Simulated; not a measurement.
# TiSe (P6_3/mmc): band structure with PBEsol

Aim: the band structure of TiSe with PBEsol.

All numbers are computed with an electronic-structure code; they aren't measurements. Logs are shortened: lines on timing, memory, paths and dates and some standing lists are left out, and cuts for length are marked.

## (1) The crystal as given

The structure is hexagonal, space group P6_3/mmc (No. 194). The conventional cell has a = 3.559 Å, b = 3.559 Å, c = 6.220 Å, α = 90.00°, β = 90.00°, γ = 120.00°. Se (site symmetry -6m2) is surrounded by 6 Ti at 2.58 Å. Ti (site symmetry -3m) has 6 Se at 2.58 Å as nearest neighbours.

## (2) Band structure, PBEsol

input.yaml reads:

```yaml
crystal:
  lattice:
    - [3.559, 0.0, 0.0]
    - [-1.7795, 3.0821844121, 0.0]
    - [0.0, 0.0, 6.22]
  atoms:
    - { symbol: Se, position: [0.6666666667, 0.3333333333, 0.75] }
    - { symbol: Se, position: [0.3333333333, 0.6666666667, 0.25] }
    - { symbol: Ti, position: [0.0, 0.0, 0.5] }
    - { symbol: Ti, position: [0.0, 0.0, 0.0] }
hamiltonian:
  xc: pbesol
  pseudopotentials: { kind: paw }
kpoints:
  mp_grid: { grid: [9, 9, 5] }
  band_path:
    path:
      - [[0.0, 0.0, 0.0], [0.5, 0.0, 0.0], [0.3333333333, 0.3333333333, 0.0], [0.0, 0.0, 0.0], [0.0, 0.0, 0.5], [0.5, 0.0, 0.5], [0.3333333333, 0.3333333333, 0.5], [0.0, 0.0, 0.5]]
      - [[0.5, 0.0, 0.5], [0.5, 0.0, 0.0]]
      - [[0.3333333333, 0.3333333333, 0.0], [0.3333333333, 0.3333333333, 0.5]]
    npoints: 14
scf:
  occupations: { method: fermi_dirac, width: 0.05 }
  n_extra_bands: 10
output:
  forces: true
  stress: true
  eigenvalues: true
  fatbands: true
  write_density: true
  write_potential: true
  elf: true
  volumetric_format: npy
```

Potentials or basis: built-in PAW.

The run is started by

```console
$ dft run input.yaml --threads 2 --pin off --max-ram 5632MiB --backend cpu --events-out ev --progress --plain --runs-dir out
```

Standard output:

```text
Warning: RAYON_NUM_THREADS=2 ignored (pool sized by the plan → 2); use --threads N
scf.n_extra_bands = 10 over 28 filled bands (N_el = 56.0): the run solves 38 bands
Engine: dft, x86_64-unknown-linux-gnu
Pseudopotentials: kind: paw
Pseudopotential: Se, paw, valence charge 16, recommended cutoff 420 eV (normal), Se.paw
Pseudopotential: Ti, paw, valence charge 12, recommended cutoff 420 eV (normal), Ti.paw
Functional definition: PBEsol
  exchange = pbesol_x
  correlation = pbesol_c
Crystal: 4 atoms, lattice volume = 68.230 Å³
Basis set: ecut = 420 eV, 1299 PW (Γ), exchange–correlation on 48×48×90 points (8 copies of the dense FFT grid, shifted against one another)
Bands: 38, of which v1, the nominal top of the filled ones, is band 28 counted from 1 (27 counted from 0)
Symmetry: 24 space group operations
Space group: P63/mmc (ITA 194), of the structure as read, at distance tolerance 4.1e-5 Å
k-points: 36 of 405
Non-local potential: Se, projectors of the file, l = 0: 2, l = 1: 2, l = 2: 3, l = 3: 1
Non-local potential: Ti, projectors of the file, l = 0: 3, l = 1: 2, l = 2: 3, l = 3: 1
PAW form: soft (Blöchl's): semilocal exchange-correlation on the pseudo side does not see the compensation charge
PAW frozen core: Se, regenerated for the run's functional, and the local potential with it (the file was generated under x = pbe(κ = 0.804, μ = 0.2195149727645171), c = pbe(β = 0.06672455060314922))
PAW frozen core: Ti, regenerated for the run's functional, and the local potential with it (the file was generated under x = pbe(κ = 0.804, μ = 0.2195149727645171), c = pbe(β = 0.06672455060314922))
PAW one-centre angular grid: Se, 590 points (default); XC on 64 Gauss nodes
PAW one-centre angular grid: Ti, 590 points (default); XC on 64 Gauss nodes
Initial density: superposition of atomic densities (neutral atoms: chi_scale 0, normalization atom), corrected by the library's trained network
Initial wavefunctions: pseudopotential atomic-orbital guess
Functional: x = pbesol(κ = 0.804, μ = 0.12345679012345678), c = pbesol(β = 0.046)
SCF iter   1: F=—  HF=-15800.790597 eV  |F-HF|=—  |Δ(HF+E_count)|=         —  Δρ=6.26e-3  dr2=2.37e-2  ethr=1.77e-3  ⟨swp⟩=5.7  Hψ=5067  notcnv=0  defer=10
preconditioner: auto → Kerker (q_TF=auto, 2.640 Å⁻¹)  [metal: Δε(μ)=0.038 eV  Ē_g=8.497 eV  σ=0.050 eV  W_gap=0.18  n_scr=22 (ndim 8)  ℏωp=20.1 eV  f_vac=0.000  D(μ)=4.01/eV (n_scr^D=36)]
SCF iter   2: F=—  HF=-15800.784687 eV  |F-HF|=—  |Δ(HF+E_count)|=   5.91e-3  Δρ=2.97e-3  dr2=5.72e-3  ethr=4.23e-5  ⟨swp⟩=2.2  Hψ=2114  notcnv=0  defer=60
SCF iter   3: F=—  HF=-15800.783390 eV  |F-HF|=—  |Δ(HF+E_count)|=   1.30e-3  Δρ=6.65e-4  dr2=3.54e-4  ethr=1.02e-5  ⟨swp⟩=2.7  Hψ=2397  notcnv=0  defer=60
SCF iter   4: F=—  HF=-15800.783336 eV  |F-HF|=—  |Δ(HF+E_count)|=   5.41e-5  Δρ=1.79e-4  dr2=3.06e-5  ethr=6.33e-7  ⟨swp⟩=2.0  Hψ=1666  notcnv=0  defer=60
SCF iter   5: F=—  HF=-15800.783354 eV  |F-HF|=—  |Δ(HF+E_count)|=   1.81e-5  Δρ=6.31e-5  dr2=3.24e-6  ethr=5.47e-8  ⟨swp⟩=2.1  Hψ=2115  notcnv=0  defer=60
SCF iter   6: F=—  HF=-15800.783353 eV  |F-HF|=—  |Δ(HF+E_count)|=   7.21e-7  Δρ=2.06e-5  dr2=3.88e-7  ethr=5.78e-9  ⟨swp⟩=2.0  Hψ=2248  notcnv=0  defer=60
SCF iter   7: F=-15800.783353 eV  HF=-15800.783353 eV  |F-HF|=1.42e-8  |Δ(HF+E_count)|=   5.97e-8  Δρ=6.10e-6  dr2=2.84e-8  ethr=1.79e-10  ⟨swp⟩=11.5  Hψ=9785  notcnv=0
SCF 1 converged in 7 iterations: F = -15800.783353 eV  dr2 = 2.84e-8
NSCF: frozen V_eff on 129 k-points
SCF converged after 7 iterations
Free energy (F): -15800.783353 eV
Harris-Foulkes:  -15800.783353 eV  (|F-HF|=1.42e-8)
Internal energy: -15800.749432 eV  (E = F + TS)
E sigma→0 (E₀):  -15800.766393 eV
Entropy (-TS):   -0.033921 eV (-8.480 meV/atom)
Fermi energy:    14.591262 eV
--- Per-component energies (eV) ---
  E_band       = -913.238742
  E_kinetic    = 790.606572
  E_local      = -5728.512117  (includes V_loc(G=0)·N_el)
  E_nonlocal   = -1163.299390
  E_hartree    = 2770.704084
  E_xc         = -404.258122
  E_vxc        = -444.979805  (∫ρ·V_xc dr)
  E_paw        = -5782.974883  (= ΣΔE_a)
  E_vpaw       = 91.537314  (= ΣTr[D̂ρ^β])
  E_aug_tail   = -0.001018  (compensation charges beyond the density's cutoff)
  E_ewald      = -6285.310229
  E_core_change = 2.295669  (= ΣΔE_core)
  E_smearing   = -0.033921  (= −TS)
  E_closure    = -0.000000  (closes the sum)
  Σ components = -15800.783353   (vs F -15800.783353, Δ=0.00e0)
--- Forces (eV/Å), atoms counted from 1 ---
  atom   1  Se    -0.00000000     0.00000000     0.00000000
  atom   2  Se    -0.00000000    -0.00000000     0.00000000
  atom   3  Ti     0.00000000    -0.00000000     0.00000000
  atom   4  Ti     0.00000000    -0.00000000     0.00000000
  max |Σ_I F_I| component: 1.39e-17 eV/Å
--- Stress (GPa, compression-positive) ---
       -3.959736      -0.000000       0.000000
        0.000000      -3.959736       0.000000
        0.000000       0.000000       5.974027
  P = ⅓ Tr σ = -0.6485 GPa (-6.485 kbar)
--- Band table (eV; the first three rows and the last of 36) ---
  k-point 0: bands = ["-42.5468", "-42.5258", "-34.3342", "-34.3342", "-34.3338", "-34.3338", "-34.3257", "-34.3253", "-34.3223", "-34.3223", "-34.3220", "-34.3220", "-19.0438", "-18.9552", "-18.9552", "-18.9304", "-18.9304", "-18.8052", "-1.2683", "0.1409", "6.9444", "10.3756", "10.3756", "12.2736", "12.6861", "12.9275", "12.9275", "14.1323", "14.1323", "14.1592", "14.1592", "15.7704", "15.7704", "16.9449", "17.8383", "17.9156", "18.5847", "18.5847"]
  k-point 1: bands = ["-42.5448", "-42.5278", "-34.3342", "-34.3342", "-34.3339", "-34.3339", "-34.3257", "-34.3253", "-34.3222", "-34.3222", "-34.3220", "-34.3220", "-19.0214", "-18.9529", "-18.9529", "-18.9328", "-18.9328", "-18.8284", "-1.1600", "-0.0324", "7.3212", "10.5088", "10.5088", "11.1709", "12.3353", "12.3353", "13.4260", "14.2329", "14.2329", "14.7313", "14.7313", "15.7502", "15.7502", "16.2338", "18.2776", "18.2776", "18.4546", "18.5354"]
  k-point 2: bands = ["-42.5396", "-42.5331", "-34.3341", "-34.3341", "-34.3340", "-34.3340", "-34.3256", "-34.3255", "-34.3222", "-34.3222", "-34.3221", "-34.3221", "-18.9624", "-18.9467", "-18.9467", "-18.9390", "-18.9390", "-18.8887", "-0.8574", "-0.4338", "8.3212", "9.6927", "10.9018", "10.9018", "11.5317", "11.5317", "14.2496", "14.5096", "14.5096", "14.8516", "14.8516", "15.2015", "16.4045", "16.4045", "17.4602", "17.4602", "19.2721", "19.5478"]
  k-point 35: bands = ["-42.5314", "-42.5252", "-34.3346", "-34.3346", "-34.3339", "-34.3337", "-34.3246", "-34.3246", "-34.3210", "-34.3210", "-34.3210", "-34.3208", "-19.0134", "-19.0134", "-19.0017", "-19.0017", "-18.9340", "-18.8664", "0.4334", "0.4334", "8.3072", "8.3072", "8.6271", "9.2396", "9.8993", "9.8993", "14.3316", "14.3316", "15.1698", "15.5997", "15.8706", "15.8706", "16.2738", "16.2738", "18.2803", "18.2803", "20.0318", "20.0318"]
```

It took 6.5 s on 2 threads of Intel Xeon 6975P-C (Granite Rapids), shared host; peak memory 0.49 GiB.

Results:

```yaml
Free_energy: -15800.7834 eV
Pressure: -0.6 GPa
Band_gap_on_the_k_mesh: none (metal or under the smearing width)
```

Levels at the corners of the path, in eV from the Fermi level:
```tsv
point	band 26	band 27	band 28	band 29	band 30	band 31
Γ	-1.66	-1.66	-0.46	-0.46	-0.43	-0.43
M	-3.38	-2.06	-0.30	0.68	1.10	1.28
K	-4.52	0.14	0.35	0.35	0.51	0.51
Γ	-1.66	-1.66	-0.46	-0.46	-0.43	-0.43
A	-3.40	0.10	0.10	0.10	0.10	0.12
L	-4.00	-1.06	-1.06	1.23	1.23	1.44
H	-4.67	-0.30	-0.30	0.79	0.79	1.46
A	-3.40	0.10	0.10	0.10	0.10	0.12
L	-4.00	-1.06	-1.06	1.23	1.23	1.44
M	-3.38	-2.06	-0.30	0.68	1.10	1.28
K	-4.52	0.14	0.35	0.35	0.51	0.51
H	-4.67	-0.30	-0.30	0.79	0.79	1.46
```

Caveat: the PAW data sets come from PBE, with cores solved anew for the run's functional, which leaves a small shift of forces and pressure.
